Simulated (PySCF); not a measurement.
# C₅H₄F₃NO: a tour of settings, part 2 of 2

PySCF 2.14.0. Atoms count from 0.

### Step 5. Shielding tensors: PBE0/pcSseg-1

What the job is given:

```
{"job": {"kind": "nmr", "xc": "PBE0", "basis": "pcSseg-1", "pop": true}, "charge": 0, "multiplicity": 1}
C     -0.141834     1.372810    -0.518302
C     -0.213227     0.250891     0.171900
C     -1.468897    -0.301485     0.794335
C     -2.234560    -1.021550    -0.199498
N     -2.835795    -1.586054    -0.988467
O      0.853390    -0.626091     0.426614
C      2.049530    -0.386377    -0.081326
F      2.868833    -1.366702     0.277124
F      2.075556    -0.319895    -1.419684
F      2.602107     0.759844     0.351874
H     -1.027230     1.965498    -0.656612
H      0.758409     1.746062    -0.970814
H     -1.202339    -0.993968     1.596206
H     -2.084620     0.506544     1.194483
```

Method: GIAO PBE0/pcSseg-1 NMR shielding, non-relativistic, gas phase.

The log of the run:

```text
coarse grid: 13320 points
cycle   1  E = -621.3949587223  dE =  1.873e+00  |g| = 1.098e+00  |ddm| = 3.457e+00
cycle   2  E = -621.0558699122  dE =  3.391e-01  |g| = 1.765e+00  |ddm| = 1.594e+00
cycle   3  E = -621.5933841887  dE = -5.375e-01  |g| = 3.273e-01  |ddm| = 1.125e+00
cycle   4  E = -621.6142350004  dE = -2.085e-02  |g| = 8.985e-02  |ddm| = 2.404e-01
cycle   5  E = -621.6157927782  dE = -1.558e-03  |g| = 2.296e-02  |ddm| = 7.046e-02
cycle   6  E = -621.6158859082  dE = -9.313e-05  |g| = 7.232e-03  |ddm| = 1.907e-02
cycle   7  E = -621.6158948134  dE = -8.905e-06  |g| = 2.209e-03  |ddm| = 5.673e-03
final grid: 134544 points
cycle   8  E = -621.7027556373  dE = -4.835e-05  |g| = 8.395e-03  |ddm| = 2.772e-02
cycle   9  E = -621.7027463381  dE =  9.299e-06  |g| = 1.114e-02  |ddm| = 1.203e-02
cycle  10  E = -621.7027694718  dE = -2.313e-05  |g| = 9.250e-04  |ddm| = 6.606e-03
cycle  11  E = -621.7027696406  dE = -1.688e-07  |g| = 3.257e-04  |ddm| = 7.479e-04
cycle  12  E = -621.7027696579  dE = -1.732e-08  |g| = 1.761e-04  |ddm| = 3.206e-04
cycle  13  E = -621.7027696636  dE = -5.720e-09  |g| = 5.604e-05  |ddm| = 1.390e-04
cycle  14  E = -621.7027696642  dE = -5.548e-10  |g| = 1.902e-05  |ddm| = 4.189e-05
converged SCF energy = -621.7027696642

GIAO shielding tensors (ppm)
atom      isotropic    diamagn.    paramagn.     s11        s22        s33       span
  0 C       81.104     257.592    -176.488    -17.537     95.419    165.431    182.968
  1 C       31.285     255.186    -223.900    -77.314     79.535     91.635    168.949
  2 C      163.136     246.679     -83.542    151.203    156.472    181.734     30.531
  3 C       66.798     259.961    -193.163    -49.683    -42.828    292.906    342.588
  4 N      -35.805     338.910    -374.715   -208.910   -192.667    294.162    503.072
  5 O      151.951     403.261    -251.310    114.704    168.644    172.504     57.801
  6 C       57.589     238.010    -180.421     54.798     55.484     62.485      7.687
  7 F      240.974     468.245    -227.271    177.946    190.803    354.173    176.227
  8 F      246.758     473.892    -227.133    166.993    220.799    352.483    185.490
  9 F      244.854     472.596    -227.743    164.073    217.253    353.235    189.162
 10 H       26.499      31.406      -4.908     24.664     24.931     29.900      5.236
 11 H       26.236      31.617      -5.381     23.306     24.601     30.801      7.495
 12 H       28.723      27.670       1.052     24.667     28.260     33.241      8.574
 13 H       28.521      27.281       1.241     24.389     27.352     33.822      9.434
```

Wall time 26 s (1 thread of Arm Neoverse V2, shared host); peak memory 0.86 GiB.

The references, computed at this level on geometries of the same kind, shield at (ppm): 1H TMS 31.72, 13C TMS 186.9, 19F CFCl3 170.9, 15N NH3 267.7, 17O H2O 336.1. Their shielding less the atom's gives the shift. The references are single molecules in the gas phase, so shifts against H2O, NH3, PH3, H3PO4 or CFCl3 are not on the usual liquid scales and can be off by tens of ppm. Atoms listed in one row are averaged.

| atoms | environment | σ (ppm) | δ (ppm) | δ scaled to CDCl3 |
| --- | --- | --- | --- | --- |
| C1 | alkene carbon bearing oxygen | 31.3 | 155.6 | 150.0 |
| C6 | CF3 carbon | 57.6 | 129.3 | 124.3 |
| C3 | nitrile carbon | 66.8 | 120.1 | 115.3 |
| C0 | β carbon of an enol-ether or enamine type C=C | 81.1 | 105.8 | 101.4 |
| C2 | allylic sp3 CH2 | 163.1 | 23.8 | 21.3 |
| H11 | hydrogen on a β carbon of an enol-ether or enamine type C=C | 26.24 | 5.48 | 5.27 |
| H10 | hydrogen on a β carbon of an enol-ether or enamine type C=C | 26.50 | 5.22 | 5.03 |
| H12, H13 | hydrogen on an allylic sp3 CH2 | 28.62 | 3.10 | 3.02 |
| N4 | nitrile nitrogen | -35.8 | 303.5 | – |
| O5 | ether oxygen | 152.0 | 184.1 | – |
| F7, F8, F9 | fluorine of an OCF3 group | 244.2 | -73.2 | – |

The scaled column applies a straight-line fit of computed shieldings to shifts measured in CDCl3, and one for carbons that bear F (root-mean-square error 0.16 ppm for H, 1.9 ppm for C).

Charges from the same density, by scheme (e):

| atoms | Mulliken | IAO | Hirshfeld | ESP fit |
| --- | --- | --- | --- | --- |
| C0 | -0.09 | -0.36 | -0.12 | -0.67 |
| C1 | -0.02 | 0.20 | 0.08 | 0.48 |
| C2 | -0.14 | -0.31 | -0.04 | -0.55 |
| C3 | 0.06 | 0.14 | 0.08 | 0.49 |
| N4 | -0.23 | -0.23 | -0.22 | -0.48 |
| O5 | -0.46 | -0.32 | -0.11 | -0.33 |
| C6 | 0.96 | 0.95 | 0.32 | 0.66 |
| F7, F8, F9 | -0.26 | -0.28 | -0.09 | -0.18 |

Mayer bond orders: C0–C1 1.92, C1–C2 1.02, C2–C3 1.00, C3–N4 3.06, C1–O5 0.92, O5–C6 1.08, C6–F7 1.07, C6–F8 1.01, C6–F9 1.00.

### Step 6. NMR shieldings: LDA/6-31G

The job, as its differences from that of step 5:

```diff
@@ -1,2 +1,2 @@
-{"job": {"kind": "nmr", "xc": "PBE0", "basis": "pcSseg-1", "pop": true}, "charge": 0, "multiplicity": 1}
+{"job": {"kind": "nmr", "xc": "LDA", "basis": "6-31G", "pop": true}, "charge": 0, "multiplicity": 1}
 C     -0.141834     1.372810    -0.518302
```

With the program's defaults for keys left out, this is: GIAO LDA/6-31G NMR shielding, non-relativistic, gas phase.

The log of the run:

```text
coarse grid: 13320 points
cycle   1  E = -617.3625313770  dE =  1.890e+00  |g| = 1.128e+00  |ddm| = 4.108e+00
cycle   2  E = -616.4829891598  dE =  8.795e-01  |g| = 2.369e+00  |ddm| = 3.000e+00
cycle   3  E = -617.5608882221  dE = -1.078e+00  |g| = 5.699e-01  |ddm| = 2.195e+00
cycle   4  E = -617.6310329700  dE = -7.014e-02  |g| = 1.167e-01  |ddm| = 5.219e-01
cycle   5  E = -617.6334810202  dE = -2.448e-03  |g| = 5.235e-02  |ddm| = 1.482e-01
cycle   6  E = -617.6339913045  dE = -5.103e-04  |g| = 2.432e-02  |ddm| = 6.492e-02
cycle   7  E = -617.6341249376  dE = -1.336e-04  |g| = 4.868e-03  |ddm| = 2.530e-02
cycle   8  E = -617.6341310804  dE = -6.143e-06  |g| = 1.105e-03  |ddm| = 6.342e-03
final grid: 134544 points
cycle   9  E = -617.6037666070  dE = -1.682e-05  |g| = 5.211e-03  |ddm| = 2.570e-02
cycle  10  E = -617.6037553867  dE =  1.122e-05  |g| = 8.892e-03  |ddm| = 1.188e-02
cycle  11  E = -617.6037714501  dE = -1.606e-05  |g| = 2.157e-03  |ddm| = 8.416e-03
cycle  12  E = -617.6037724781  dE = -1.028e-06  |g| = 4.932e-04  |ddm| = 1.911e-03
cycle  13  E = -617.6037725155  dE = -3.737e-08  |g| = 2.401e-04  |ddm| = 5.535e-04
cycle  14  E = -617.6037725276  dE = -1.217e-08  |g| = 9.447e-05  |ddm| = 2.806e-04
cycle  15  E = -617.6037725297  dE = -2.080e-09  |g| = 1.432e-05  |ddm| = 9.937e-05
cycle  16  E = -617.6037725298  dE = -5.230e-11  |g| = 3.570e-06  |ddm| = 2.064e-05
converged SCF energy = -617.6037725298

GIAO shielding tensors (ppm)
atom      isotropic    diamagn.    paramagn.     s11        s22        s33       span
  0 C      100.332     260.615    -160.283     17.471    105.247    178.278    160.807
  1 C       52.865     249.183    -196.318    -36.633     94.385    100.842    137.475
  2 C      174.542     250.664     -76.122    163.019    166.707    193.899     30.880
  3 C       87.839     261.032    -173.193    -16.231    -10.481    290.229    306.460
  4 N        2.270     338.029    -335.759   -151.694   -139.335    297.839    449.533
  5 O      152.584     405.670    -253.086    116.242    161.723    179.787     63.545
  6 C       66.379     242.909    -176.529     62.745     64.832     71.561      8.816
  7 F      231.342     470.173    -238.831    171.085    185.848    337.092    166.007
  8 F      237.674     474.747    -237.073    161.612    217.116    334.295    172.683
  9 F      235.496     473.269    -237.773    158.437    212.936    335.117    176.680
 10 H       27.133      30.862      -3.729     25.162     25.858     30.379      5.218
 11 H       27.031      31.039      -4.008     24.056     25.652     31.386      7.331
 12 H       29.249      27.945       1.304     25.202     28.935     33.611      8.409
 13 H       29.102      27.707       1.395     24.944     28.140     34.222      9.277
```

It took 14 s on 1 thread of Arm Neoverse V2, shared host; peak memory 0.53 GiB.

In short: δ C1 145.5, C6 132.0, C3 110.5, C0 98.0, H11 5.48, H10 5.38 ppm.

### Step 7. Comparing the runs: spin-spin couplings

Couplings (Hz), each a mean over the pairs like the one named, with basis size and wall time:

| run | F7–F8 | C6–F7 | C0–H10 | C0–H11 | C2–H12 | O5–F7 | C3–H12 | functions | time |
| --- | --- | --- | --- | --- | --- | --- | --- | --- | --- |
| BHandHLYP/def2-SVPD in acetone | 405.5 | -271.3 | 224.8 | 224.4 | 186.9 | -63.9 | -23.6 | 244 | 63 s |
| CAM-B3LYP/6-31G* | 85.3 | -216.8 | 168.4 | 173.6 | 159.9 | -18.5 | -10.6 | 148 | 32 s |

### Step 8. Run by run: NMR shifts

Shifts (ppm) of some atoms, chosen among heavy atoms and hydrogens apart, means over like atoms, with basis size and wall time:

| run | C1 | C3 | H10 | H12 | N4 | O5 | F7 | functions | time |
| --- | --- | --- | --- | --- | --- | --- | --- | --- | --- |
| PBE0/pcSseg-1 | 155.6 | 120.1 | 5.22 | 3.10 | 303.5 | 184.1 | -73.2 | 190 | 26 s |
| LDA/6-31G | 145.5 | 110.5 | 5.38 | 3.34 | 264.7 | 173.6 | -102.6 | 98 | 14 s |

### Step 9. Outcome

The summary covers parts 1 to 2.

| quantity | value |
| --- | --- |
| largest coupling of the table (BHandHLYP/def2-SVPD) | 2J(F,F) F7–F8, 405.5 Hz |
| lowest singlet (PBE0/pcSseg-0) | 7.38 eV (168 nm), f = 0.173 |
| lowest triplet | 4.44 eV |
| surface potential, least and greatest | -1.86 V and 1.88 V |
| 13C shifts against TMS (PBE0/pcSseg-1) | 155.6, 129.3, 120.1, 105.8, 23.8 ppm |
| 1H shifts against TMS (PBE0/pcSseg-1, means over atoms taken as alike) | 5.48, 5.22, 3.10 ppm |
| 15N shifts against NH3 (PBE0/pcSseg-1) | 303.5 ppm |
| 17O shifts against H2O (PBE0/pcSseg-1) | 184.1 ppm |
| 19F shifts against CFCl3 (PBE0/pcSseg-1, means over atoms taken as alike) | -73.2 ppm |
| range of J(F7,F8), mean over like pairs | 85.3 to 405.5 Hz |
| range of the shift of N4 | 264.7 to 303.5 ppm |

**Reading.** Single values in the summary come from the first run of each kind that ended normally (BHandHLYP/def2-SVPD; PBE0/pcSseg-0; PBE0/pcSseg-1), which need not be the best level. In the run at BHandHLYP/def2-SVPD, the largest coupling of the table is F7–F8 (mean over like pairs), 405.5 Hz, of which the Fermi-contact term gives 431.9 Hz. Couplings across rotatable bonds belong to this one conformer; where others are populated, the observed values are averages. Density functionals describe couplings to fluorine poorly, F–F couplings above all, so those rows are rough. The lowest singlet, at 7.38 eV, is HOMO→LUMO 0.82, HOMO→LUMO+2 0.10 and is bright. The lowest triplet lies 2.94 eV below the lowest singlet (triplets in Tamm-Dancoff, singlets in full TDDFT). The basis of PBE0/pcSseg-0 has no diffuse functions, so Rydberg states are missing and the high states are unreliable. By nearest atom (PBE0/pcSseg-0), the HOMO sits on C0 37 %; C1 27 % and the LUMO on C0, C1 about 30 % each; H10, H11 about 7 % each. At PBE0/pcSseg-1: The widest tensor belongs to N4: span 503 ppm, with a paramagnetic part of -375 ppm. Couplings from bases without tight functions are rough.
